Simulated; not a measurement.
# K: restoring forces

K is deformed so: atom 2 (K) moved by (0.000, 0.000, 0.030) Å. What stress and forces result, by LAPW, PAW and all-electron datasets made for the crystal?

Program: an electronic-structure code. Level of theory: DFT PBE, scalar-relativistic. These are calculated values, not measurements.

1 further run of the same task is left out (set aside as unsound or not needed).

### Step 1. The system as given

Symmetry: P6_3/mmc, No. 194, hexagonal system. Conventional cell: a = 4.714 Å, b = 4.714 Å, c = 7.702 Å, α = 90.00°, β = 90.00°, γ = 120.00°.

Coordinates:

```xyz
2
Lattice="4.7140 0.0000 0.0000 -2.3570 4.0825 0.0000 0.0000 0.0000 7.7021" Properties=species:S:1:pos:R:3 pbc="T T T"
K     0.0000    2.7216    1.9255
K     2.3570    1.3608    5.7765
```

Atoms are numbered in the order of the input: K1, K2.

### Step 2. The deformed structure

Space group P6_3/mmc before, P-3m1 after.

### Step 3. Full-potential LAPW

Input file input.yaml:

```yaml
crystal:
  lattice:
    - [4.7140147057, 0.0, 0.0]
    - [-2.3570073529, 4.082456489, 0.0]
    - [0.0, 0.0, 7.7020634917]
  atoms:
    - { symbol: K, position: [0.3333333333, 0.6666666667, 0.25] }
    - { symbol: K, position: [0.6666666667, 0.3333333333, 0.7538950601] }
kpoints:
  mp_grid: { grid: [12, 12, 6] }
scf:
  occupations: { method: fermi_dirac, width: 0.03 }
hamiltonian:
  xc: pbe
  pseudopotentials: { kind: all_electron, lapw: { basis_error: 0.00025 } }
output:
  forces: true
  stress: true
  eigenvalues: true
```

What it wrote, cut to the lines that bear on the results:

```text
LAPW: plane waves up to 4.064 Å⁻¹, error target 2.5e-4 eV per atom; small_component_spin mean_spin; K in spheres of 2.346 Å, 9 of its electrons in bands, Dirac shells []
[...]
Pseudopotentials: kind: all_electron
Pseudopotential: K, LAPW, valence charge 9, Koelling and Harmon's equation, gaussian nucleus
Functional definition: PBE
[...]
Crystal: 2 atoms, lattice volume = 148.224 Å³
Basis set: ecut = 62.939408542573936 eV, 147 PW (Γ), exchange–correlation at level 2
Bands: 13, of which v1, the nominal top of the filled ones, is band 9 counted from 1 (8 counted from 0)
Symmetry: 12 space group operations
Space group: P-3m1 (ITA 164), of the structure as read, at distance tolerance 5.3e-5 Å
k-points: 100 of 864
[...]
SCF iter   1: F=—  HF=-32769.234875 eV  |F-HF|=—  |Δ(HF+E_count)|=         —  Δρ=1.15e-3  dr2=4.12e-3  ethr=2.40e-5  ⟨swp⟩=7.3  Hψ=11774  notcnv=0
[...]
SCF iter   8: F=-32769.236696 eV  HF=-32769.236696 eV  |F-HF|=9.01e-9  |Δ(HF+E_count)|=   2.00e-8  Δρ=2.95e-6  dr2=3.77e-8  ethr=7.86e-10  ⟨swp⟩=2.4  Hψ=4371  notcnv=0
[...]
SCF converged after 8 iterations
Free energy (F): -32769.236696 eV
[...]
E sigma→0 (E₀):  -32769.234249 eV
Entropy (-TS):   -0.004893 eV (-2.446 meV/atom)
Fermi energy:    1.879611 eV
[...]
--- Forces (eV/Å), atoms counted from 1 ---
  atom   1  K     -0.00000000     0.00000000     0.01295449
  atom   2  K      0.00000000    -0.00000000    -0.01295449
[...]
--- Stress (GPa, compression-positive) ---
       -0.007271      -0.000000      -0.000000
        0.000000      -0.007271      -0.000000
       -0.000000      -0.000000      -0.002623
  P = ⅓ Tr σ = -0.0057 GPa (-0.057 kbar)
--- Band table (eV; the first three rows and the last of 100) ---
  k-point 0: bands = ["-30.2200", "-30.2165", "-13.7363", "-13.6810", "-13.6810", "-13.6720", "-13.6720", "-13.6716", "-0.2389", "2.2270", "2.4525", "5.9751", "5.9751"]
[...]
```

It took 8.4 s on 1 thread, shared host.

Result: pressure -0.01 GPa; no gap; largest force 0.013 eV/Å.

### Step 4. PAW on the default files

input.yaml, as its differences from that of step 3:

```diff
@@ -14,3 +14,3 @@
   xc: pbe
-  pseudopotentials: { kind: all_electron, lapw: { basis_error: 0.00025 } }
+  pseudopotentials: { kind: paw }
 output:
@@ -19 +19,2 @@
   eigenvalues: true
+  efg: { contact_densities: true }
```

What it wrote, cut to the lines that bear on the results:

```text
[...]
Pseudopotentials: kind: paw
Pseudopotential: K, paw, valence charge 9, recommended cutoff 420 eV (normal)
[... 1 set-up line as earlier in the session ...]
[...]
Crystal: 2 atoms, lattice volume = 148.224 Å³
Basis set: ecut = 420 eV, 2875 PW (Γ), exchange–correlation on 64×64×108 points (8 copies of the dense FFT grid, shifted against one another)
Bands: 13, of which v1, the nominal top of the filled ones, is band 9 counted from 1 (8 counted from 0)
[... 2 set-up lines as earlier in the session ...]
k-points: 100 of 864
[...]
SCF iter   1: F=—  HF=-3075.572564 eV  |F-HF|=—  |Δ(HF+E_count)|=         —  Δρ=3.32e-4  dr2=2.18e-4  ethr=1.77e-3  ⟨swp⟩=6.8  Hψ=8928  notcnv=0
[...]
--- Forces (eV/Å), atoms counted from 1 ---
  atom   1  K      0.00000000    -0.00000000     0.01293366
  atom   2  K     -0.00000000     0.00000000    -0.01293366
[...]
--- Stress (GPa, compression-positive) ---
       -0.007386      -0.000000      -0.000000
       -0.000000      -0.007386       0.000000
        0.000000       0.000000      -0.002711
  P = ⅓ Tr σ = -0.0058 GPa (-0.058 kbar)
--- PAW observables at the nuclei: V_zz in 10²¹ V/m², potentials from the cell's mean, atoms counted from 1 ---
  atom   1  K  V_zz =    -0.016499   η = 0.0000   by run symmetry: allowed
            electrostatic potential = -2058.136720 V   contact ρ = 34771.149803 e/Å³
  atom   2  K  V_zz =    -0.016499   η = 0.0000   by run symmetry: allowed
            electrostatic potential = -2058.136720 V   contact ρ = 34771.149803 e/Å³
--- Band table (eV; the first three rows and the last of 100) ---
  k-point 0: bands = ["-30.3976", "-30.3940", "-13.9138", "-13.8586", "-13.8586", "-13.8496", "-13.8496", "-13.8492", "-0.4166", "2.0492", "2.2748", "5.7972", "5.7972"]
[...]
```

Wall time 10 s (1 thread, shared host).

In short: pressure -0.01 GPa; no gap; largest force 0.013 eV/Å.

### Step 5. Datasets made for this crystal

input.yaml, as its differences from that of step 4:

```diff
@@ -14,3 +14,3 @@
   xc: pbe
-  pseudopotentials: { kind: paw }
+  pseudopotentials: { kind: all_electron, datasets: crystal }
 output:
```

What it wrote, cut to the lines that bear on the results:

```text
[...]
[... 1 set-up line as earlier in the session ...]
Pseudopotential: K, paw, valence charge 9, recommended cutoff 180 eV (normal), Koelling and Harmon's equation, gaussian nucleus
[... 1 set-up line as earlier in the session ...]
[...]
Crystal: 2 atoms, lattice volume = 148.224 Å³
Basis set: ecut = 180 eV, 785 PW (Γ), exchange–correlation on 48×48×72 points (8 copies of the dense FFT grid, shifted against one another)
Bands: 13, of which v1, the nominal top of the filled ones, is band 9 counted from 1 (8 counted from 0)
[... 2 set-up lines as earlier in the session ...]
k-points: 100 of 864
[...]
SCF iter   1: F=—  HF=-32769.242834 eV  |F-HF|=—  |Δ(HF+E_count)|=         —  Δρ=3.29e-3  dr2=3.67e-2  ethr=1.97e-4  ⟨swp⟩=11.1  Hψ=10480  notcnv=4
[...]
--- Forces (eV/Å), atoms counted from 1 ---
  atom   1  K      0.00000000    -0.00000000     0.01293829
  atom   2  K     -0.00000000     0.00000000    -0.01293829
[...]
--- Stress (GPa, compression-positive) ---
       -0.007234      -0.000000       0.000000
       -0.000000      -0.007234       0.000000
        0.000000       0.000000      -0.002586
  P = ⅓ Tr σ = -0.0057 GPa (-0.057 kbar)
--- PAW observables at the nuclei: V_zz in 10²¹ V/m², potentials from the cell's mean, atoms counted from 1 ---
  atom   1  K  V_zz =    -0.015805   η = 0.0000   by run symmetry: allowed
            electrostatic potential = -2058.122146 V   contact ρ = 34811.509350 e/Å³
  atom   2  K  V_zz =    -0.015805   η = 0.0000   by run symmetry: allowed
            electrostatic potential = -2058.122146 V   contact ρ = 34811.509350 e/Å³
--- Band table (eV; the first three rows and the last of 100) ---
  k-point 0: bands = ["-30.2200", "-30.2164", "-13.7362", "-13.6810", "-13.6810", "-13.6720", "-13.6720", "-13.6716", "-0.2388", "2.2271", "2.4526"]
[...]
```

Run time: 17 s. Hardware: 1 thread, shared host.

In short: pressure -0.01 GPa; no gap; largest force 0.013 eV/Å.

### Step 6. Side by side

Stress (GPa, compression positive):

```csv
method,xx,yy,zz,yz,xz,xy
LAPW,-0.01,-0.01,0.00,0.00,0.00,0.00
PAW,-0.01,-0.01,0.00,0.00,0.00,0.00
crystal datasets,-0.01,-0.01,0.00,0.00,0.00,0.00
```

Forces (eV/Å):

| atom | LAPW x | LAPW y | LAPW z | PAW x | PAW y | PAW z | crystal datasets x | crystal datasets y | crystal datasets z |
| --- | --- | --- | --- | --- | --- | --- | --- | --- | --- |
| K1 | 0.000 | 0.000 | 0.013 | 0.000 | 0.000 | 0.013 | 0.000 | 0.000 | 0.013 |
| K2 | 0.000 | 0.000 | -0.013 | 0.000 | 0.000 | -0.013 | 0.000 | 0.000 | -0.013 |

| method | pressure (GPa) | largest force (eV/Å) | Vzz K1 (10²¹ V/m²) | SCF cycles, all passes | time |
| --- | --- | --- | --- | --- | --- |
| LAPW | -0.01 | 0.013 | – | 8 | 8.4 s |
| PAW | -0.01 | 0.013 | -0.02 | 6 | 10 s |
| crystal datasets | -0.01 | 0.013 | -0.02 | 11 | 17 s |

### Step 7. Outcome

| quantity | value |
| --- | --- |
| pressure | LAPW -0.01, PAW -0.01, crystal datasets -0.01 GPa |
| largest shear or deviatoric stress (LAPW) | 0.00 GPa |
| force on K2 along the move | -0.013 eV/Å |

In words: No run of the undeformed cell stands beside it, so the pressure holds what the given cell had before the change. PAW: stress within 0.01 GPa of LAPW. Crystal datasets: stress within 0.01 GPa of LAPW.
